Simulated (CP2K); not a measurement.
# GeSiH4F2 (SMILES F[SiH](F)[GeH3]) at PBE/TZV2P-MOLOPT-PBE-GTH (core potential)

Aim: the energy change on altering one bond length of GeSiH4F2 at PBE/TZV2P-MOLOPT-PBE-GTH (core potential), from 2 runs. 

Program for the calculation: CP2K 2026.2.

## Step 1: The system as given

The species is GeSiH4F2 (8 atoms), meant as a singlet with charge 0. As SMILES, `F[SiH](F)[GeH3]`. The shape is that of a PBE0-D4/def2-TZVP optimisation.

Bond lengths: F1–Si2 1.592 Å, Si2–F3 1.592 Å, Si2–Ge4 2.377 Å, Si2–H5 1.481 Å, Ge4–H6 1.536 Å, Ge4–H7 1.534 Å, Ge4–H8 1.536 Å. Some angles: F1–Si2–F3 107.0°, F1–Si2–Ge4 109.5°, F3–Si2–Ge4 109.5°, F1–Si2–H5 107.4°, F3–Si2–H5 107.4°, Ge4–Si2–H5 115.8°, Si2–Ge4–H6 109.5°, Si2–Ge4–H7 110.3°, Si2–Ge4–H8 109.5°, H6–Ge4–H7 109.3°.

## Step 2: The energy at PBE/TZV2P-MOLOPT-PBE-GTH (core potential)

gas.inp reads:

```
&global
   project_name gas
   run_type ENERGY
   print_level MEDIUM
&end global

&force_eval
   method QS
   &dft
      basis_set_file_name BASIS_MOLOPT_UZH
      potential_file_name POTENTIAL_UZH
      charge 0
      multiplicity 1
      &qs
         method GPW
         eps_default 1.0E-10
      &end qs
      &mgrid
         cutoff 400
         rel_cutoff 50
         ngrids 4
      &end mgrid
      &poisson
         periodic NONE
         poisson_solver MULTIPOLE
      &end poisson
      &scf
         scf_guess ATOMIC
         eps_scf 1.0E-06
         max_scf 30
         &ot ON
            minimizer DIIS
            preconditioner FULL_SINGLE_INVERSE
         &end ot
         &outer_scf
            eps_scf 1.0E-06
            max_scf 5
         &end outer_scf
      &end scf
      &xc
         &xc_functional PBE
         &end xc_functional
      &end xc
      &print
         &moments
            periodic F
            reference COM
            max_moment 1
         &end moments
         &mo_cubes
            nlumo 1
            nhomo -1
            write_cube F
         &end mo_cubes
         &hirshfeld OFF
         &end hirshfeld
      &end print
   &end dft
   &subsys
      &cell
         abc [angstrom] 11 9.8 9.4
         periodic NONE
      &end cell
      &coord
         F      1.301800    -1.418600     1.197400
         Si     1.139900    -0.126600     0.280900
         F      1.983100    -0.386400    -1.044700
         Ge    -1.151500     0.164400    -0.281300
         H      1.776500     1.004200     0.994900
         H     -1.970000     0.389600     0.998800
         H     -1.682300    -1.076600    -1.011200
         H     -1.305500     1.392900    -1.190400
      &end coord
      &topology
         &center_coordinates
         &end center_coordinates
      &end topology
      &kind F
         basis_set TZV2P-MOLOPT-PBE-GTH-q7
         potential GTH-PBE-q7
      &end kind
      &kind Si
         basis_set TZV2P-MOLOPT-PBE-GTH-q4
         potential GTH-PBE-q4
      &end kind
      &kind Ge
         basis_set TZV2P-MOLOPT-PBE-GTH-q4
         potential GTH-PBE-q4
      &end kind
      &kind H
         basis_set TZV2P-MOLOPT-PBE-GTH-q1
         potential GTH-PBE-q1
      &end kind
   &end subsys
&end force_eval
```

Launch:

```console
$ OMP_NUM_THREADS=1 cp2k.psmp -i gas.inp -o gas.out
```

The log of the run:

```text
CP2K| version string:                                       CP2K version 2026.2
[...]
 GLOBAL| Method name                                                        CP2K
[...]
 GLOBAL| Run type                                                         ENERGY
[...]
 DFT| Spin restricted Kohn-Sham (RKS) calculation                            RKS
 DFT| Multiplicity                                                             1
[...]
 DFT| Charge                                                                   0
[...]
 FUNCTIONAL| PBE:
 QS| Method:                                                                 GPW
[...]
 QS| Density cutoff [a.u.]:                                                200.0
[...]
 QS| Relative density cutoff [a.u.]:                                        25.0
[...]
                             - Atoms:                                          8
[...]
                             - Spherical basis functions:                    172
[...]
 Number of electrons:                                                         26
[...]
     1 OT DIIS     0.80E-01    1.3     0.11583256       -56.5234423466 -5.65E+01
[...]
     4 OT DIIS     0.80E-01    1.4     0.00000061       -58.7856041953 -3.47E-10
  *** SCF run converged in     4 steps ***
[...]
  Overlap energy of the core charge distribution:               0.00000201688745
  Self energy of the core charge distribution:               -152.94167755821303
  Core Hamiltonian energy:                                     42.48233819273692
  Hartree energy:                                              64.81882897546748
  Exchange-correlation energy:                                -13.14509582220073
  Total energy:                                               -58.78560419532192
[...]
                     Mulliken Population Analysis
 #  Atom  Element  Kind  Atomic population                           Net charge
       1     F        1          7.351776                             -0.351776
       2     Si       2          3.050413                              0.949587
       3     F        1          7.352263                             -0.352263
       4     Ge       3          3.829403                              0.170597
       5     H        4          1.086906                             -0.086906
       6     H        4          1.110706                             -0.110706
       7     H        4          1.107671                             -0.107671
       8     H        4          1.110861                             -0.110861
 # Total charge                             26.000000                  0.000000
[...]
  Dipole moment [Debye]
    X= -0.1033727E+01 Y=  0.1107153E+01 Z=  0.1932080E+00  Total=      1.5269933
[...]
 HOMO - LUMO gap [eV] :    6.159163
 ENERGY| Total FORCE_EVAL ( QS ) energy [hartree]            -58.785604195321923
[...]
```

It took 48 s on 1 thread of Arm Neoverse V1, shared host; peak memory 0.8 GiB.

## Step 3: The distorted shape at the same level

run.inp reads:

```
&GLOBAL
 PROJECT_NAME run
 RUN_TYPE ENERGY
 PRINT_LEVEL MEDIUM
&END GLOBAL
&FORCE_EVAL
 METHOD Quickstep
 &DFT
  BASIS_SET_FILE_NAME BASIS_MOLOPT_UZH
  POTENTIAL_FILE_NAME POTENTIAL_UZH
  ! Quickstep
  &QS
   METHOD GPW
   EPS_DEFAULT 1.0E-10
  &END QS
  &MGRID
   CUTOFF 400
   REL_CUTOFF 50
   NGRIDS 4
  &END MGRID
  ! no periodic images
  &POISSON
   PERIODIC NONE
   POISSON_SOLVER MULTIPOLE
  &END POISSON
  ! self-consistent field
  &SCF
   SCF_GUESS ATOMIC
   EPS_SCF 1.0E-06
   MAX_SCF 150
   ADDED_MOS 5
   &DIAGONALIZATION
    ALGORITHM STANDARD
   &END DIAGONALIZATION
   &MIXING
    METHOD BROYDEN_MIXING
    ALPHA 0.2
    NBUFFER 4
   &END MIXING
  &END SCF
  ! functional
  &XC
   &XC_FUNCTIONAL PBE
   &END XC_FUNCTIONAL
  &END XC
  &PRINT
   &MOMENTS
    PERIODIC F
    REFERENCE COM
    MAX_MOMENT 1
   &END MOMENTS
   &MO ON
    ENERGIES T
    OCCUPATION_NUMBERS T
    NDIGITS 6
    &EACH
     QS_SCF 0
    &END EACH
    ADD_LAST NUMERIC
   &END MO
   &HIRSHFELD OFF
   &END HIRSHFELD
  &END PRINT
 &END DFT
 &SUBSYS
  ! vacuum box
  &CELL
   ABC 11.1 9.8 9.4
   PERIODIC NONE
  &END CELL
  &COORD
   UNIT bohr
   F      2.2210783    -2.6071361     2.6384394
   Si     1.9151316    -0.1656099     0.9065054
   F      3.7475159    -0.7301902    -1.9741969
   Ge    -2.4149868     0.3843004    -0.1558986
   H      3.1181313     1.9712924     2.2557699
   H     -3.9617277     0.8098667     2.2631398
   H     -3.4180535    -1.9608497    -1.5352097
   H     -2.7060047     2.7058289    -1.8738486
  &END COORD
  &TOPOLOGY
   &CENTER_COORDINATES
   &END CENTER_COORDINATES
  &END TOPOLOGY
  &KIND F
   BASIS_SET TZV2P-MOLOPT-PBE-GTH-q7
   POTENTIAL GTH-PBE-q7
  &END KIND
  &KIND Si
   BASIS_SET TZV2P-MOLOPT-PBE-GTH-q4
   POTENTIAL GTH-PBE-q4
  &END KIND
  &KIND Ge
   BASIS_SET TZV2P-MOLOPT-PBE-GTH-q4
   POTENTIAL GTH-PBE-q4
  &END KIND
  &KIND H
   BASIS_SET TZV2P-MOLOPT-PBE-GTH-q1
   POTENTIAL GTH-PBE-q1
  &END KIND
 &END SUBSYS
&END FORCE_EVAL
```

Launch:

```console
$ OMP_NUM_THREADS=1 cp2k.psmp -i run.inp -o run.out
```

The log of the run (excerpt; [...] marks lines left out):

```text
CP2K| version string:                                       CP2K version 2026.2
[...]
 GLOBAL| Method name                                                        CP2K
[...]
 GLOBAL| Run type                                                         ENERGY
[...]
 DFT| Spin restricted Kohn-Sham (RKS) calculation                            RKS
 DFT| Multiplicity                                                             1
[...]
 DFT| Charge                                                                   0
[...]
 FUNCTIONAL| PBE:
 QS| Method:                                                                 GPW
[...]
 QS| Density cutoff [a.u.]:                                                200.0
[...]
 QS| Relative density cutoff [a.u.]:                                        25.0
[...]
                             - Atoms:                                          8
[...]
                             - Spherical basis functions:                    172
[...]
 Number of electrons:                                                         26
[...]
     1 NoMix/Diag. 0.20E+00    1.3     0.99509391       -58.3182149805 -5.83E+01
[...]
    34 Broy./Diag. 0.20E+00    1.5     0.00000095       -58.7661836283  2.74E-06
  *** SCF run converged in    34 steps ***
[...]
  Overlap energy of the core charge distribution:               0.00000200950813
  Self energy of the core charge distribution:               -152.94167755821303
  Core Hamiltonian energy:                                     42.19997792910832
  Hartree energy:                                              65.04465445011915
  Exchange-correlation energy:                                -13.06914045878406
  Total energy:                                               -58.76618362826148
[...]
                     Mulliken Population Analysis
 #  Atom  Element  Kind  Atomic population                           Net charge
       1     F        1          7.337667                             -0.337667
       2     Si       2          3.008425                              0.991575
       3     F        1          7.463007                             -0.463007
       4     Ge       3          3.786824                              0.213176
[...]
  Dipole moment [Debye]
    X= -0.1885121E+01 Y=  0.1334387E+01 Z=  0.1041294E+01  Total=      2.5334887
 ENERGY| Total FORCE_EVAL ( QS ) energy [hartree]            -58.766183628261480
[...]
```

It took 50 s on 1 thread of Arm Neoverse V1, shared host; peak memory 1.2 GiB.

## Step 4: Summary of results

Level: PBE/TZV2P-MOLOPT-PBE-GTH (core potential).

```
                                                          quantity         value
                                         first shape: total energy  -58.78560 Eh
                                        first shape: dipole moment        1.53 D
                                          first shape: HOMO energy      -7.28 eV
                                          first shape: LUMO energy      -1.12 eV
                                        first shape: HOMO–LUMO gap       6.16 eV
                                     distorted shape: total energy  -58.76618 Eh
                                    distorted shape: dipole moment        2.53 D
                                      distorted shape: HOMO energy      -7.54 eV
                                      distorted shape: LUMO energy      -1.69 eV
                                    distorted shape: HOMO–LUMO gap       5.86 eV
energy change with the Si2–F3 bond stretched from 1.592 to 1.831 Å      0.528 eV
```

**Reading.** With the Si2–F3 bond stretched from 1.592 to 1.831 Å the energy rises by 0.53 eV (12.2 kcal/mol). The first shape isn't relaxed at this level, so the change isn't measured from a minimum.
